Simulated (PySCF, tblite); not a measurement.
# C₂H₁₂F₂GeSi₃: geometry, infrared bands and NMR shifts

Aim: predict the infrared bands and NMR shifts of C₂H₁₂F₂GeSi₃ (`C[Si@@H]([GeH2][SiH2][SiH3])C(F)F`).

The runs use tblite 0.8.0 and PySCF 2.14.0, with density-fitted response routines of our own; the level of theory stands in each step. All values are computed, except where a source is named. Atoms are numbered from 0 throughout.

## 1. The molecule as given

20 atoms, charge 0, multiplicity 1; geometry from: force field or distance geometry start.

Bonds of the start (Å): C0–Si1 1.87, Si1–Ge2 2.32, Ge2–Si3 2.28, Si3–Si4 2.23, Si1–C5 1.88, C5–F6 1.37, C5–F7 1.41, C0–H8 1.12, C0–H9 1.10, C0–H10 1.12, Si1–H11 1.48, Ge2–H12 1.54, Ge2–H13 1.56, Si3–H14 1.47, Si3–H15 1.51, Si4–H16 1.47, Si4–H17 1.49, Si4–H18 1.48, C5–H19 1.12.

## 2. Relaxing the molecule with GFN2-xTB

What the job is given:

```
{"job": {"kind": "relax", "xc": "GFN2-xTB", "basis": "xTB"}, "charge": 0, "multiplicity": 1}
C     -2.736100     1.146500     0.095700
Si    -1.888900    -0.471500    -0.301100
Ge     0.117400    -0.110900    -1.409800
Si     1.711600     0.199000     0.194400
Si     3.768300    -0.363400    -0.450600
C     -1.434500    -1.290300     1.332100
F     -2.518500    -1.804500     1.984900
F     -0.777300    -0.342800     2.140100
H     -2.445300     1.496800     1.114300
H     -2.441000     1.870500    -0.678900
H     -3.848400     1.030000     0.099600
H     -2.782300    -1.378300    -1.054000
H      0.401200    -1.285900    -2.356300
H     -0.091000     1.176000    -2.264000
H      1.607000     1.582300     0.669300
H      1.348900    -0.679200     1.367900
H      3.763600    -1.096000    -1.722600
H      4.320200    -1.221100     0.632600
H      4.629600     0.837200    -0.483700
H     -0.709800    -2.103000     1.087000
```

Run with:

```bash
$ OMP_NUM_THREADS=1 python probes_run.py task.json out
```

This one command runs all jobs of the session in turn.

What it wrote:

```text
step      E/eV     max force
  0    -733.03540    1.526
  1    -733.20169    0.938
  2    -733.30341    0.694
  3    -733.34191    0.461
  4    -733.39954    0.395
  5    -733.42637    0.530
  6    -733.46605    0.508
  7    -733.49163    0.362
  8    -733.51210    0.291
  9    -733.52348    0.259
 10    -733.53205    0.266
 11    -733.54086    0.271
 12    -733.55004    0.236
 13    -733.55839    0.242
 14    -733.56607    0.213
 15    -733.57275    0.181
 16    -733.57831    0.184
 17    -733.58307    0.185
 18    -733.58726    0.187
 19    -733.59145    0.205
 20    -733.59605    0.238
 21    -733.60037    0.207
 22    -733.60417    0.154
 23    -733.60791    0.180
 24    -733.61190    0.157
 25    -733.61617    0.199
 26    -733.62049    0.161
 27    -733.62457    0.200
 28    -733.62870    0.205
 29    -733.63344    0.224
 30    -733.63817    0.232
 31    -733.64167    0.157
 32    -733.64447    0.142
 33    -733.64764    0.187
 34    -733.65162    0.249
 35    -733.65620    0.225
 36    -733.66024    0.147
 37    -733.66302    0.111
 38    -733.66497    0.166
 39    -733.66704    0.193
 40    -733.66934    0.151
 41    -733.67140    0.144
 42    -733.67314    0.095
 43    -733.67470    0.129
 44    -733.67617    0.126
 45    -733.67755    0.097
 46    -733.67874    0.077
 47    -733.67997    0.097
 48    -733.68166    0.133
 49    -733.68379    0.144
 50    -733.68582    0.133
 51    -733.68727    0.081
 52    -733.68818    0.064
 53    -733.68894    0.073
 54    -733.69001    0.109
 55    -733.69158    0.113
 56    -733.69364    0.133
 57    -733.69576    0.108
 58    -733.69749    0.079
 59    -733.69852    0.119
 60    -733.69966    0.123
 61    -733.70081    0.089
 62    -733.70384    0.083
 63    -733.70498    0.082
 64    -733.70688    0.098
 65    -733.70829    0.090
 66    -733.71009    0.093
 67    -733.71124    0.078
 68    -733.71196    0.068
 69    -733.71262    0.097
 70    -733.71349    0.096
 71    -733.71588    0.117
 72    -733.71748    0.118
 73    -733.71904    0.084
 74    -733.71983    0.059
 75    -733.72046    0.049
 76    -733.72105    0.058
 77    -733.72158    0.058
 78    -733.72198    0.051
 79    -733.72230    0.051
 80    -733.72270    0.043
 81    -733.72313    0.062
 82    -733.72371    0.070
 83    -733.72416    0.055
 84    -733.72444    0.036
 85    -733.72464    0.040
 86    -733.72493    0.067
 87    -733.72540    0.086
 88    -733.72607    0.083
 89    -733.72668    0.051
 90    -733.72703    0.035
 91    -733.72718    0.032
 92    -733.72728    0.037
 93    -733.72747    0.035
 94    -733.72804    0.058
 95    -733.72867    0.080
 96    -733.72929    0.052
 97    -733.72950    0.033
 98    -733.72969    0.030
 99    -733.72987    0.035
100    -733.73016    0.047
101    -733.73055    0.050
102    -733.73093    0.044
103    -733.73118    0.030
104    -733.73132    0.035
105    -733.73145    0.032
106    -733.73159    0.027
107    -733.73187    0.026
108    -733.73206    0.037
109    -733.73243    0.053
110    -733.73295    0.063
111    -733.73358    0.068
112    -733.73397    0.078
113    -733.73474    0.044
114    -733.73522    0.050
115    -733.73557    0.060
116    -733.73598    0.048
117    -733.73649    0.057
118    -733.73706    0.053
119    -733.73729    0.104
120    -733.73775    0.040
121    -733.73797    0.032
122    -733.73847    0.042
123    -733.73872    0.037
124    -733.73933    0.058
125    -733.73977    0.066
126    -733.74025    0.058
127    -733.74061    0.103
128    -733.74113    0.046
129    -733.74176    0.050
130    -733.74284    0.079
131    -733.74401    0.131
132    -733.74578    0.113
133    -733.74779    0.185
134    -733.74880    0.195
135    -733.74858    0.349
136    -733.75182    0.077
137    -733.75268    0.063
138    -733.75413    0.178
139    -733.75517    0.096
140    -733.75704    0.119
141    -733.75818    0.111
142    -733.75865    0.250
143    -733.76093    0.108
144    -733.76184    0.064
145    -733.76240    0.138
146    -733.76328    0.059
147    -733.76427    0.048
148    -733.76524    0.054
149    -733.76605    0.085
150    -733.76685    0.096
151    -733.76766    0.115
152    -733.76879    0.087
153    -733.76973    0.098
154    -733.77101    0.088
155    -733.77215    0.092
156    -733.77333    0.067
157    -733.77441    0.113
158    -733.77572    0.103
159    -733.77708    0.115
160    -733.77874    0.108
161    -733.78002    0.094
162    -733.78169    0.083
163    -733.78252    0.139
164    -733.78406    0.117
165    -733.78506    0.072
166    -733.78681    0.057
167    -733.78715    0.054
168    -733.78765    0.045
169    -733.78787    0.041
170    -733.78805    0.031
171    -733.78816    0.034
172    -733.78827    0.032
173    -733.78839    0.027
174    -733.78853    0.022
175    -733.78866    0.028
176    -733.78877    0.030
177    -733.78886    0.031
178    -733.78896    0.025
179    -733.78906    0.022
180    -733.78913    0.020
181    -733.78921    0.017
182    -733.78927    0.016
183    -733.78932    0.014
184    -733.78937    0.015
185    -733.78943    0.014
186    -733.78950    0.019
187    -733.78959    0.019
188    -733.78966    0.027
189    -733.78974    0.027
190    -733.78983    0.025
191    -733.78996    0.024
192    -733.79007    0.023
193    -733.79021    0.034
194    -733.79034    0.034
195    -733.79047    0.028
196    -733.79059    0.028
197    -733.79071    0.028
198    -733.79085    0.034
199    -733.79104    0.042
200    -733.79129    0.039
201    -733.79158    0.055
202    -733.79186    0.057
203    -733.79213    0.036
204    -733.79236    0.034
205    -733.79261    0.035
206    -733.79287    0.046
207    -733.79310    0.047
208    -733.79333    0.045
209    -733.79351    0.064
210    -733.79382    0.055
211    -733.79408    0.042
212    -733.79427    0.027
213    -733.79438    0.027
214    -733.79449    0.019
215    -733.79457    0.020
216    -733.79466    0.032
217    -733.79474    0.022
218    -733.79485    0.020
219    -733.79493    0.017
220    -733.79500    0.015
221    -733.79505    0.015
222    -733.79510    0.016
223    -733.79515    0.021
224    -733.79525    0.025
225    -733.79537    0.025
226    -733.79549    0.027
227    -733.79560    0.025
228    -733.79573    0.033
229    -733.79590    0.038
230    -733.79614    0.045
231    -733.79647    0.049
232    -733.79683    0.062
233    -733.79717    0.073
234    -733.79762    0.068
235    -733.79801    0.051
236    -733.79826    0.045
237    -733.79855    0.035
238    -733.79885    0.034
239    -733.79913    0.033
240    -733.79933    0.035
241    -733.79949    0.035
242    -733.79962    0.027
243    -733.79973    0.022
244    -733.79982    0.026
245    -733.79989    0.025
246    -733.79997    0.020
247    -733.80005    0.017
248    -733.80010    0.018
249    -733.80015    0.019
250    -733.80018    0.016
251    -733.80021    0.012
252    -733.80024    0.012
253    -733.80026    0.013
254    -733.80028    0.015
255    -733.80031    0.017
256    -733.80033    0.017
257    -733.80036    0.015
258    -733.80038    0.015
259    -733.80040    0.015
260    -733.80042    0.015
261    -733.80045    0.014
262    -733.80048    0.015
263    -733.80052    0.017
264    -733.80057    0.023
265    -733.80063    0.026
266    -733.80069    0.020
267    -733.80075    0.018
268    -733.80081    0.020
269    -733.80088    0.024
270    -733.80095    0.027
271    -733.80102    0.021
272    -733.80108    0.014
273    -733.80112    0.015
274    -733.80117    0.016
275    -733.80123    0.018
276    -733.80130    0.019
277    -733.80139    0.023
278    -733.80149    0.026
279    -733.80160    0.032
280    -733.80170    0.037
281    -733.80181    0.030
282    -733.80191    0.022
283    -733.80201    0.021
284    -733.80210    0.022
285    -733.80219    0.022
286    -733.80230    0.033
287    -733.80242    0.038
288    -733.80254    0.031
289    -733.80263    0.022
290    -733.80269    0.017
291    -733.80274    0.021
292    -733.80278    0.023
293    -733.80283    0.022
294    -733.80288    0.020
295    -733.80292    0.017
296    -733.80295    0.012
297    -733.80297    0.009
```

Along the way: (not every step is listed)

| step | energy from step 0 (eV) | largest force (eV/Å) |
| --- | --- | --- |
| 0 | 0.0000 | 1.5255 |
| 1 | -0.1663 | 0.9384 |
| 2 | -0.2680 | 0.6942 |
| 3 | -0.3065 | 0.4613 |
| 4 | -0.3641 | 0.3951 |
| 5 | -0.3910 | 0.5298 |
| 6 | -0.4307 | 0.5077 |
| 7 | -0.4562 | 0.3618 |
| 8 | -0.4767 | 0.2915 |
| 36 | -0.6248 | 0.1473 |
| 64 | -0.6715 | 0.0985 |
| 92 | -0.6919 | 0.0375 |
| 120 | -0.7024 | 0.0404 |
| 148 | -0.7298 | 0.0538 |
| 176 | -0.7534 | 0.0300 |
| 204 | -0.7570 | 0.0339 |
| 232 | -0.7614 | 0.0617 |
| 260 | -0.7650 | 0.0151 |
| 288 | -0.7671 | 0.0309 |
| 292 | -0.7674 | 0.0230 |
| 293 | -0.7674 | 0.0216 |
| 294 | -0.7675 | 0.0199 |
| 295 | -0.7675 | 0.0173 |
| 296 | -0.7676 | 0.0121 |
| 297 | -0.7676 | 0.0085 |

Close pairs (by a distance rule), those that changed most:

| bond | before (Å) | after (Å) | change (Å) |
| --- | --- | --- | --- |
| Si3–Si4 | 2.228 | 2.320 | +0.093 |
| Ge2–Si3 | 2.283 | 2.365 | +0.083 |
| Si1–C5 | 1.883 | 1.941 | +0.058 |
| Si3–H15 | 1.510 | 1.465 | -0.045 |
| Ge2–H13 | 1.559 | 1.523 | -0.036 |
| C5–F7 | 1.408 | 1.373 | -0.035 |
| C0–H10 | 1.118 | 1.086 | -0.032 |
| Si1–Ge2 | 2.320 | 2.352 | +0.031 |

The next job starts from the end point, and lists it.

## 3. Vibrational analysis with GFN2-xTB

What the job is given:

```
{"job": {"kind": "ir", "xc": "GFN2-xTB", "basis": "xTB"}, "charge": 0, "multiplicity": 1}
C     -3.152442     0.969459     0.025486
Si    -2.006311    -0.460023    -0.471637
Ge     0.196787     0.069683    -1.101461
Si     1.960045     0.501815     0.414723
Si     3.976725    -0.360123    -0.343172
C     -1.615505    -1.433646     1.161082
F     -1.266630    -0.557326     2.147307
F     -0.484210    -2.177341     0.930477
H     -2.696951     1.577551     0.802912
H     -3.347868     1.613254    -0.826743
H     -4.108411     0.615215     0.400846
H     -2.740410    -1.444665    -1.285686
H      0.600886    -1.059497    -2.033493
H      0.096101     1.180659    -2.138287
H      2.002094     1.964403     0.588343
H      1.574885    -0.016366     1.729467
H      3.809624    -1.134225    -1.577876
H      4.615210    -1.242923     0.636145
H      4.949134     0.696523    -0.641684
H     -2.367901    -2.111138     1.580213
```

What it wrote:

```text
mode    cm-1     km/mol
  1     -29.6      0.01
  2     -12.1      0.20
  3      19.2      0.66
  4      41.6      2.33
  5      58.5      1.89
  6      78.2      2.17
  7      90.2      0.02
  8     110.5      0.55
  9     121.4      2.77
 10     128.2      7.00
 11     249.6     15.32
 12     269.8      5.25
 13     306.9     12.63
 14     330.2      5.92
 15     344.8     36.54
 16     362.2     15.42
 17     448.2     20.68
 18     451.0     11.79
 19     464.6      1.26
 20     489.7      4.49
 21     548.9    162.53
 22     568.4    904.87
 23     584.2    276.05
 24     605.3     23.36
 25     629.4      7.17
 26     660.1     48.74
 27     682.1     85.94
 28     758.9     49.14
 29     776.1    595.09
 30     806.0     44.35
 31     811.3     75.69
 32     813.2    190.36
 33     819.6     10.04
 34     824.9    228.87
 35     899.1    216.57
 36     967.3    122.43
 37    1063.9     59.90
 38    1215.5     28.45
 39    1265.6      3.65
 40    1362.2     14.61
 41    1469.0      2.07
 42    1474.6      0.77
 43    1815.2    376.33
 44    1885.1    506.69
 45    2152.3    200.66
 46    2163.3    387.70
 47    2220.6     37.41
 48    2223.8    409.86
 49    2235.1    126.34
 50    2242.9    539.25
 51    2915.8     58.31
 52    3028.7     16.43
 53    3032.0     18.42
 54    3042.9     17.48
```

The strongest bands and the atoms that carry them (share of the mass-weighted mode):

| cm⁻¹ | km/mol | atoms |
| --- | --- | --- |
| 568 | 904.9 | H11 40 %, H14 36 % |
| 584 | 276.1 | H12 33 %, H15 24 %, H11 22 % |
| 776 | 595.1 | H17 23 %, H16 22 %, H18 21 %, H15 12 % |
| 1815 | 376.3 | H13 67 %, H12 32 % |
| 1885 | 506.7 | H12 67 %, H13 32 % |
| 2163 | 387.7 | H11 95 % |
| 2224 | 409.9 | H18 54 %, H16 37 % |
| 2243 | 539.2 | H17 64 %, H15 29 % |

## 4. Nuclear shieldings: PBE0/pcSseg-1

Same as in step 3 but for these lines:

```diff
@@ -1,2 +1,2 @@
-{"job": {"kind": "ir", "xc": "GFN2-xTB", "basis": "xTB"}, "charge": 0, "multiplicity": 1}
+{"job": {"kind": "nmr", "xc": "PBE0", "basis": "pcSseg-1"}, "charge": 0, "multiplicity": 1}
 C     -3.152442     0.969459     0.025486
```

Method: GIAO PBE0/pcSseg-1 NMR shielding, non-relativistic, gas phase.

What it wrote:

```text
coarse grid: 77280 points
cycle   1  E = -3227.2907819853  dE = -3.074e-01  |g| = 1.055e+00  |ddm| = 4.031e+00
cycle   2  E = -3227.2105416203  dE =  8.024e-02  |g| = 1.233e+00  |ddm| = 1.184e+00
cycle   3  E = -3227.4002445845  dE = -1.897e-01  |g| = 1.504e-01  |ddm| = 7.808e-01
cycle   4  E = -3227.4035460806  dE = -3.301e-03  |g| = 5.251e-02  |ddm| = 1.095e-01
cycle   5  E = -3227.4038669364  dE = -3.209e-04  |g| = 7.653e-03  |ddm| = 3.539e-02
cycle   6  E = -3227.4038794755  dE = -1.254e-05  |g| = 1.688e-03  |ddm| = 1.166e-02
cycle   7  E = -3227.4038803795  dE = -9.040e-07  |g| = 3.911e-04  |ddm| = 3.166e-03
final grid: 158904 points
cycle   8  E = -3227.4037650797  dE = -1.047e-07  |g| = 3.832e-04  |ddm| = 2.759e-03
cycle   9  E = -3227.4037650690  dE =  1.079e-08  |g| = 4.372e-04  |ddm| = 9.733e-04
cycle  10  E = -3227.4037651212  dE = -5.226e-08  |g| = 4.073e-05  |ddm| = 5.071e-04
cycle  11  E = -3227.4037651215  dE = -2.592e-10  |g| = 9.888e-06  |ddm| = 3.824e-05
converged SCF energy = -3227.4037651215

GIAO shielding tensors (ppm)
atom      isotropic    diamagn.    paramagn.     s11        s22        s33       span
  0 C      192.939     252.773     -59.834    186.536    193.486    198.795     12.259
  1 Si     370.267     881.303    -511.035    328.258    373.041    409.503     81.245
  2 Ge    1733.445    2761.310   -1027.865   1686.081   1732.081   1782.173     96.092
  3 Si     466.806     882.006    -415.200    451.277    464.594    484.548     33.272
  4 Si     459.993     879.554    -419.562    436.067    461.959    481.952     45.885
  5 C       58.414     243.458    -185.043     36.171     63.708     75.364     39.193
  6 F      319.008     477.550    -158.542    192.641    306.876    457.506    264.865
  7 F      306.872     479.886    -173.014    190.097    307.546    422.975    232.879
  8 H       31.209      32.257      -1.048     26.147     30.396     37.083     10.937
  9 H       31.417      29.414       2.003     26.264     29.007     38.980     12.716
 10 H       31.258      27.298       3.960     26.132     27.737     39.905     13.772
 11 H       27.103      29.244      -2.141     23.430     25.057     32.822      9.392
 12 H       28.563      32.255      -3.692     21.261     23.827     40.602     19.341
 13 H       28.646      31.891      -3.246     21.532     23.498     40.906     19.374
 14 H       28.073      29.944      -1.871     23.603     26.122     34.493     10.890
 15 H       27.955      30.274      -2.319     22.565     27.978     33.321     10.756
 16 H       28.242      29.076      -0.834     23.931     27.777     33.018      9.087
 17 H       28.031      28.386      -0.355     24.279     25.675     34.139      9.860
 18 H       28.055      28.168      -0.113     24.349     25.543     34.274      9.925
 19 H       25.149      27.769      -2.620     22.363     24.154     28.929      6.567
```

Run time: 2.8 min. Hardware: 1 thread of Intel Xeon at 2.50GHz, shared host; peak memory 1.1 GiB.

Shifts follow as δ = σ(reference) − σ, with reference shieldings (ppm) from runs at the same level and on the same kind of geometry: ¹H TMS 31.72, ¹³C TMS 186.9, ²⁹Si TMS 349.2, ¹⁹F CFCl3 170.9, ⁷³Ge GeMe4 1331. The references are single molecules in the gas phase, so shifts against H2O, NH3, PH3, H3PO4 or CFCl3 are not on the usual liquid scales and can be off by tens of ppm. Atoms listed in one row are averaged.

| atoms | environment | σ (ppm) | δ (ppm) |
| --- | --- | --- | --- |
| C5 | sp3 CH bonded to 2 F and Si | 58.4 | 128.5 |
| C0 | methyl carbon bonded to Si | 192.9 | -6.0 |
| H19 | hydrogen on an sp3 CH bonded to 2 F and Si | 25.15 | 6.57 |
| H11 | hydrogen on a silicon bonded to 2 C, Ge | 27.10 | 4.61 |
| H15 | hydrogen on a silicon bonded to Ge, Si | 27.95 | 3.76 |
| H14 | hydrogen on a silicon bonded to Ge, Si | 28.07 | 3.64 |
| H16, H17, H18 | hydrogen on a silicon bonded to Si | 28.11 | 3.61 |
| H12 | hydrogen on a germanium bonded to 2 Si | 28.56 | 3.15 |
| H13 | hydrogen on a germanium bonded to 2 Si | 28.65 | 3.07 |
| H8, H9, H10 | hydrogen on a methyl carbon bonded to Si | 31.29 | 0.42 |
| Si1 | silicon bonded to 2 C, Ge, H | 370.3 | -21.1 |
| Si4 | silicon bonded to Si, 3 H | 460.0 | -110.8 |
| Si3 | silicon bonded to Ge, Si, 2 H | 466.8 | -117.6 |
| Ge2 | germanium bonded to 2 Si, 2 H | 1733 | -402 |
| F7 | fluorine of a CF2 group | 306.9 | -135.9 |
| F6 | fluorine of a CF2 group | 319.0 | -148.1 |

The run also stored atomic charges by several schemes (e):

| atoms | Mulliken | IAO | Hirshfeld | ESP fit |
| --- | --- | --- | --- | --- |
| C0 | -0.62 | -0.71 | -0.21 | -0.57 |
| Si1 | 0.69 | 0.64 | 0.27 | 0.46 |
| Ge2 | -0.46 | 0.05 | 0.12 | 0.02 |
| Si3 | 0.20 | 0.19 | 0.16 | 0.22 |
| Si4 | 0.20 | 0.30 | 0.22 | 0.21 |
| C5 | 0.24 | 0.18 | 0.05 | 0.08 |
| F6 | -0.31 | -0.31 | -0.11 | -0.19 |
| F7 | -0.32 | -0.31 | -0.11 | -0.20 |

Mayer bond orders: C0–Si1 0.97, Si1–Ge2 0.88, Ge2–Si3 0.86, Si3–Si4 0.88, Si1–C5 0.82, C5–F6 0.89, C5–F7 0.89.

## 5. Outcome

| quantity | value |
| --- | --- |
| strongest single infrared mode (GFN2-xTB) | 568 cm⁻¹, 905 km/mol |
| zero-point energy (GFN2-xTB) | 75.7 kcal/mol |
| ¹³C shifts against TMS (PBE0/pcSseg-1) | 128.5, -6.0 ppm |
| ¹H shifts against TMS (PBE0/pcSseg-1, means over atoms taken as alike) | 6.57, 4.61, 3.76, 3.64, 3.61, 3.15, 3.07, 0.42 ppm |
| ²⁹Si shifts against TMS (PBE0/pcSseg-1) | -21.1, -110.8, -117.6 ppm |
| ⁷³Ge shifts against GeMe4 (PBE0/pcSseg-1) | -402 ppm |
| ¹⁹F shifts against CFCl3 (PBE0/pcSseg-1) | -135.9, -148.1 ppm |

In words: The optimisation took 297 steps and gained 0.768 eV; among the close pairs (by a distance rule), Si3–Si4 changed most, from 2.228 to 2.320 Å. The lowest mode is imaginary (30i cm⁻¹), so the xTB geometry is not a minimum. The strongest single mode, at 568 cm⁻¹, moves mainly H11 and H14. Unscaled tight-binding wavenumbers are off by several per cent, some by more. Its intensities can rank the bands wrongly. The most deshielded hydrogen is H19 (hydrogen on an sp3 CH bonded to 2 F and Si), at 6.57 ppm: its carbon carries F, an electronegative neighbour. At PBE0/pcSseg-1: The widest tensor belongs to F6: span 265 ppm, with a paramagnetic part of -159 ppm. Spin-orbit coupling is left out, which matters for shieldings and couplings at and beside the heavy atoms.
